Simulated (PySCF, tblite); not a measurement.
# CH10GeOSi2: geometry, infrared bands and NMR shifts

Wanted: the infrared bands and NMR shifts of CH10GeOSi2 (`C[O][GeH2][SiH2][SiH3]`), by calculation.

Programs: tblite 0.8.0 and PySCF 2.14.0, with density-fitted response routines of our own. Each step states its level of theory. These are calculated values for one molecule in the gas phase, unless marked as measured. Atoms are numbered from 0 throughout.

## 1. Starting geometry

15 atoms, charge 0, multiplicity 1; geometry from: force field or distance geometry start.

Bonds of the start (Å): C0–O1 1.42, O1–Ge2 1.80, Ge2–Si3 2.32, Si3–Si4 2.25, C0–H5 1.10, C0–H6 1.11, C0–H7 1.12, Ge2–H8 1.55, Ge2–H9 1.55, Si3–H10 1.46, Si3–H11 1.48, Si4–H12 1.47, Si4–H13 1.46, Si4–H14 1.46.

## 2. Relaxing the molecule with GFN2-xTB

Job settings and geometry (Å):

```
{"job": {"kind": "relax", "xc": "GFN2-xTB", "basis": "xTB"}, "charge": 0, "multiplicity": 1}
C      2.203900     0.401900     0.574400
O      1.738800     0.688500    -0.733700
Ge     0.713800    -0.692700    -1.250100
Si    -1.520200    -0.102200    -1.006600
Si    -1.917800     0.364800     1.153800
H      2.833100    -0.503800     0.585500
H      2.814200     1.259900     0.920800
H      1.351600     0.300500     1.289000
H      1.002500    -1.970000    -0.422300
H      0.974500    -0.989900    -2.744600
H     -1.820200     1.067500    -1.826100
H     -2.373000    -1.237300    -1.414800
H     -1.092900     1.513200     1.560400
H     -3.333900     0.699100     1.317200
H     -1.578900    -0.791600     1.975500
```

Started as:

```sh
$ OMP_NUM_THREADS=1 python probes_run.py task.json out
```

One launch serves the whole session: the jobs run in the order shown.

What it wrote:

```text
step      E/eV     max force
  0    -453.74481    1.353
  1    -453.81794    0.917
  2    -453.89795    0.535
  3    -453.93523    0.573
  4    -454.00944    0.613
  5    -454.04392    0.451
  6    -454.06733    0.505
  7    -454.08781    0.408
  8    -454.10471    0.330
  9    -454.11474    0.261
 10    -454.12144    0.243
 11    -454.12786    0.272
 12    -454.13500    0.269
 13    -454.14108    0.231
 14    -454.14475    0.144
 15    -454.14688    0.112
 16    -454.14867    0.136
 17    -454.15064    0.157
 18    -454.15253    0.116
 19    -454.15423    0.102
 20    -454.15596    0.113
 21    -454.15792    0.160
 22    -454.16010    0.174
 23    -454.16224    0.118
 24    -454.16401    0.103
 25    -454.16541    0.089
 26    -454.16684    0.136
 27    -454.16840    0.124
 28    -454.16967    0.071
 29    -454.17051    0.075
 30    -454.17129    0.092
 31    -454.17240    0.134
 32    -454.17391    0.137
 33    -454.17550    0.113
 34    -454.17670    0.096
 35    -454.17756    0.082
 36    -454.17832    0.081
 37    -454.17929    0.086
 38    -454.18044    0.098
 39    -454.18153    0.084
 40    -454.18243    0.074
 41    -454.18320    0.078
 42    -454.18392    0.064
 43    -454.18467    0.087
 44    -454.18548    0.099
 45    -454.18632    0.090
 46    -454.18720    0.084
 47    -454.18819    0.109
 48    -454.18935    0.108
 49    -454.19049    0.195
 50    -454.19158    0.127
 51    -454.19298    0.115
 52    -454.19485    0.120
 53    -454.19553    0.099
 54    -454.19631    0.055
 55    -454.19665    0.049
 56    -454.19704    0.066
 57    -454.19752    0.082
 58    -454.19815    0.069
 59    -454.19871    0.071
 60    -454.19916    0.061
 61    -454.19956    0.061
 62    -454.20001    0.068
 63    -454.20043    0.046
 64    -454.20070    0.038
 65    -454.20086    0.033
 66    -454.20101    0.033
 67    -454.20122    0.041
 68    -454.20149    0.046
 69    -454.20174    0.050
 70    -454.20194    0.040
 71    -454.20211    0.044
 72    -454.20231    0.041
 73    -454.20253    0.049
 74    -454.20275    0.049
 75    -454.20290    0.032
 76    -454.20300    0.031
 77    -454.20310    0.034
 78    -454.20334    0.053
 79    -454.20364    0.059
 80    -454.20407    0.075
 81    -454.20454    0.080
 82    -454.20507    0.071
 83    -454.20565    0.055
 84    -454.20623    0.066
 85    -454.20664    0.048
 86    -454.20685    0.036
 87    -454.20701    0.031
 88    -454.20721    0.046
 89    -454.20745    0.075
 90    -454.20773    0.061
 91    -454.20798    0.024
 92    -454.20805    0.023
 93    -454.20813    0.023
 94    -454.20826    0.033
 95    -454.20847    0.042
 96    -454.20879    0.044
 97    -454.20918    0.048
 98    -454.20955    0.049
 99    -454.20984    0.035
100    -454.21006    0.036
101    -454.21023    0.039
102    -454.21032    0.024
103    -454.21044    0.034
104    -454.21051    0.029
105    -454.21076    0.033
106    -454.21095    0.041
107    -454.21117    0.027
108    -454.21124    0.022
109    -454.21128    0.022
110    -454.21134    0.025
111    -454.21147    0.044
112    -454.21173    0.060
113    -454.21209    0.057
114    -454.21236    0.030
115    -454.21245    0.018
116    -454.21248    0.024
117    -454.21251    0.016
118    -454.21254    0.015
119    -454.21259    0.015
120    -454.21265    0.017
121    -454.21272    0.022
122    -454.21278    0.023
123    -454.21284    0.017
124    -454.21287    0.012
125    -454.21289    0.011
126    -454.21291    0.010
127    -454.21292    0.010
128    -454.21293    0.011
129    -454.21295    0.010
130    -454.21296    0.010
```

The steps of the relaxation: (not every step is listed)

```csv
step,energy from step 0 (eV),largest force (eV/Å)
0,0.0000,1.3529
1,-0.0731,0.9175
2,-0.1531,0.5352
3,-0.1904,0.5730
4,-0.2646,0.6131
5,-0.2991,0.4508
6,-0.3225,0.5051
7,-0.3430,0.4078
8,-0.3599,0.3304
19,-0.4094,0.1019
30,-0.4265,0.0919
41,-0.4384,0.0778
52,-0.4500,0.1201
63,-0.4556,0.0459
74,-0.4579,0.0490
85,-0.4618,0.0479
96,-0.4640,0.0437
107,-0.4664,0.0275
118,-0.4677,0.0149
125,-0.4681,0.0112
126,-0.4681,0.0100
127,-0.4681,0.0098
128,-0.4681,0.0108
129,-0.4681,0.0104
130,-0.4682,0.0101
```

Distances of close pairs at the start and the end, largest changes first:

```csv
bond,before (Å),after (Å),change (Å)
Si3–Si4,2.246,2.324,+0.078
Ge2–Si3,2.324,2.363,+0.039
Ge2–H9,1.546,1.511,-0.035
C0–H7,1.117,1.096,-0.021
C0–O1,1.418,1.401,-0.017
C0–H6,1.108,1.092,-0.017
Ge2–H8,1.549,1.537,-0.013
O1–Ge2,1.796,1.783,-0.012
```

The next job starts from the end point, and lists it.

## 3. Vibrational analysis with GFN2-xTB

Job settings and geometry (Å):

```
{"job": {"kind": "ir", "xc": "GFN2-xTB", "basis": "xTB"}, "charge": 0, "multiplicity": 1}
C      2.050641     0.412015     0.659163
O      1.912807     0.197897    -0.718323
Ge     0.686232    -0.848930    -1.480224
Si    -1.498639    -0.097483    -0.984893
Si    -1.833885     0.424749     1.254216
H      2.263213    -0.518432     1.194352
H      2.889756     1.096067     0.800949
H      1.152294     0.863911     1.095035
H      1.029792    -2.274048    -1.019372
H      1.259526    -0.754027    -2.874761
H     -1.781995     1.035015    -1.878916
H     -2.397897    -1.167224    -1.437222
H     -1.348538     1.765573     1.601481
H     -3.251579     0.384171     1.620897
H     -1.136142    -0.511265     2.145706
```

What it wrote:

```text
mode    cm-1     km/mol
  1      13.8      1.40
  2      75.9      1.19
  3      89.8      0.92
  4     106.3      1.10
  5     132.8      1.25
  6     136.4      8.49
  7     209.6      6.87
  8     306.2     34.04
  9     319.4     32.64
 10     343.3     10.44
 11     446.8      3.44
 12     456.6     18.49
 13     460.2     24.03
 14     471.2    121.15
 15     564.6     12.66
 16     611.8    716.31
 17     644.2     33.99
 18     684.6    187.10
 19     774.8    511.01
 20     802.2    233.96
 21     813.9    126.48
 22     817.8    280.90
 23     841.0    124.49
 24    1070.6    106.35
 25    1137.0      5.48
 26    1146.9      6.57
 27    1422.8      0.93
 28    1489.2      2.10
 29    1493.1      2.93
 30    1721.6    550.79
 31    1916.0    557.18
 32    2178.8    155.42
 33    2192.7    119.49
 34    2208.8    424.94
 35    2220.4    403.02
 36    2242.1    313.24
 37    2898.3     67.40
 38    2925.0     38.19
 39    2971.2     40.43
```

The strongest bands and the atoms that carry them (share of the mass-weighted mode):

```csv
cm⁻¹,km/mol,atoms
612,716.3,"H11 48 %, H10 22 %"
775,511.0,"H12 21 %, H14 21 %, H13 19 %, H11 16 %"
818,280.9,"H12 54 %, H13 22 %, H14 16 %"
1722,550.8,H8 94 %
1916,557.2,H9 94 %
2209,424.9,H14 89 %
2220,403.0,H12 87 %
2242,313.2,H13 96 %
```

## 4. NMR shieldings: PBE0/pcSseg-1

Same as in step 3 but for these lines:

```diff
@@ -1,2 +1,2 @@
-{"job": {"kind": "ir", "xc": "GFN2-xTB", "basis": "xTB"}, "charge": 0, "multiplicity": 1}
+{"job": {"kind": "nmr", "xc": "PBE0", "basis": "pcSseg-1"}, "charge": 0, "multiplicity": 1}
 C      2.050641     0.412015     0.659163
```

With the program's defaults for keys left out, this is: GIAO PBE0/pcSseg-1 NMR shielding, non-relativistic, gas phase.

What it wrote:

```text
coarse grid: 55320 points
cycle   1  E = -2774.2980701783  dE = -5.365e-01  |g| = 1.088e+00  |ddm| = 3.431e+00
cycle   2  E = -2773.9713641842  dE =  3.267e-01  |g| = 1.655e+00  |ddm| = 2.026e+00
cycle   3  E = -2774.4103871720  dE = -4.390e-01  |g| = 3.102e-01  |ddm| = 1.694e+00
cycle   4  E = -2774.4268269020  dE = -1.644e-02  |g| = 7.569e-02  |ddm| = 2.484e-01
cycle   5  E = -2774.4273599943  dE = -5.331e-04  |g| = 1.367e-02  |ddm| = 5.957e-02
cycle   6  E = -2774.4273925627  dE = -3.257e-05  |g| = 3.564e-03  |ddm| = 1.676e-02
cycle   7  E = -2774.4273958410  dE = -3.278e-06  |g| = 7.171e-04  |ddm| = 3.980e-03
final grid: 113032 points
cycle   8  E = -2774.4274086698  dE = -1.212e-08  |g| = 7.719e-04  |ddm| = 1.792e-03
cycle   9  E = -2774.4274086159  dE =  5.394e-08  |g| = 9.236e-04  |ddm| = 1.407e-03
cycle  10  E = -2774.4274088088  dE = -1.929e-07  |g| = 1.345e-04  |ddm| = 8.116e-04
cycle  11  E = -2774.4274088120  dE = -3.216e-09  |g| = 1.214e-05  |ddm| = 9.198e-05
cycle  12  E = -2774.4274088120  dE = -2.183e-11  |g| = 1.522e-06  |ddm| = 1.357e-05
converged SCF energy = -2774.4274088120

GIAO shielding tensors (ppm)
atom      isotropic    diamagn.    paramagn.     s11        s22        s33       span
  0 C      127.847     246.212    -118.365    100.934    101.286    181.321     80.387
  1 O      344.455     400.892     -56.437    264.518    370.586    398.262    133.744
  2 Ge    1368.036    2757.507   -1389.470   1174.477   1298.472   1631.160    456.683
  3 Si     478.924     880.852    -401.928    473.760    480.431    482.582      8.822
  4 Si     463.542     879.841    -416.299    455.032    460.099    475.495     20.463
  5 H       28.215      30.627      -2.412     24.766     25.224     34.655      9.890
  6 H       27.633      28.930      -1.297     23.157     25.217     34.526     11.370
  7 H       28.262      32.764      -4.502     22.665     28.534     33.588     10.924
  8 H       26.212      29.469      -3.257     20.073     21.935     36.629     16.556
  9 H       26.278      28.978      -2.700     19.220     22.121     37.493     18.273
 10 H       28.194      28.692      -0.498     24.183     25.706     34.695     10.512
 11 H       28.439      28.693      -0.254     24.463     25.922     34.932     10.469
 12 H       27.921      29.446      -1.525     24.499     26.083     33.182      8.683
 13 H       27.913      28.438      -0.525     24.028     25.253     34.457     10.428
 14 H       27.983      29.813      -1.830     24.276     26.916     32.758      8.482
```

Run time: 82 s. Hardware: 1 thread of Intel Xeon at 2.50GHz, shared host; peak memory 0.81 GiB.

The references, computed at this level on geometries of the same kind, shield at (ppm): ¹H TMS 31.72, ¹³C TMS 186.9, ²⁹Si TMS 349.2, ¹⁷O H2O 336.1, ⁷³Ge GeMe4 1331. Their shielding less the atom's gives the shift. The references are single molecules in the gas phase, so shifts against H2O, NH3, PH3, H3PO4 or CFCl3 are not on the usual liquid scales and can be off by tens of ppm. Atoms listed in one row are averaged.

```csv
atoms,environment,σ (ppm),δ (ppm)
C0,methyl carbon bonded to O,127.8,59.1
"H8, H9","hydrogen on a germanium bonded to O, Si",26.25,5.47
"H12, H13, H14",hydrogen on a silicon bonded to Si,27.94,3.78
"H5, H6, H7",hydrogen on a methyl carbon bonded to O,28.04,3.68
"H10, H11","hydrogen on a silicon bonded to Ge, Si",28.32,3.40
O1,"oxygen bonded to C, Ge",344.5,-8.4
Ge2,"germanium bonded to O, Si, 2 H",1368,-37
Si4,"silicon bonded to Si, 3 H",463.5,-114.4
Si3,"silicon bonded to Ge, Si, 2 H",478.9,-129.8
```

Charges from the same density, by scheme (e):

```csv
atoms,Mulliken,IAO,Hirshfeld,ESP fit
C0,-0.01,-0.19,-0.05,-0.04
O1,-0.72,-0.61,-0.25,-0.40
Ge2,0.33,0.60,0.31,0.31
Si3,0.15,0.13,0.16,0.13
Si4,0.14,0.30,0.22,0.22
```

Mayer bond orders: C0–O1 0.93, O1–Ge2 0.81, Ge2–Si3 0.87, Si3–Si4 0.90.

## 5. Outcome

| quantity | value |
| --- | --- |
| strongest single infrared mode (GFN2-xTB) | 612 cm⁻¹, 716 km/mol |
| zero-point energy (GFN2-xTB) | 59.1 kcal/mol |
| ¹³C shifts against TMS (PBE0/pcSseg-1) | 59.1 ppm |
| ¹H shifts against TMS (PBE0/pcSseg-1, means over atoms taken as alike) | 5.47, 3.78, 3.68, 3.40 ppm |
| ¹⁷O shifts against H2O (PBE0/pcSseg-1) | -8.4 ppm |
| ⁷³Ge shifts against GeMe4 (PBE0/pcSseg-1) | -37 ppm |
| ²⁹Si shifts against TMS (PBE0/pcSseg-1) | -114.4, -129.8 ppm |

Relaxing lowered the energy by 0.468 eV in 130 steps; the close pair that moved most is Si3–Si4, from 2.246 to 2.324 Å. All 39 modes are real, so the xTB geometry is a minimum. GFN2-xTB is a fitted tight-binding method: band positions and strengths are rough. Its intensities can rank the bands wrongly. At PBE0/pcSseg-1: The widest tensor belongs to Ge2: span 457 ppm, with a paramagnetic part of -1389 ppm. Spin-orbit coupling is left out, which matters for shieldings and couplings at and beside the heavy atoms.
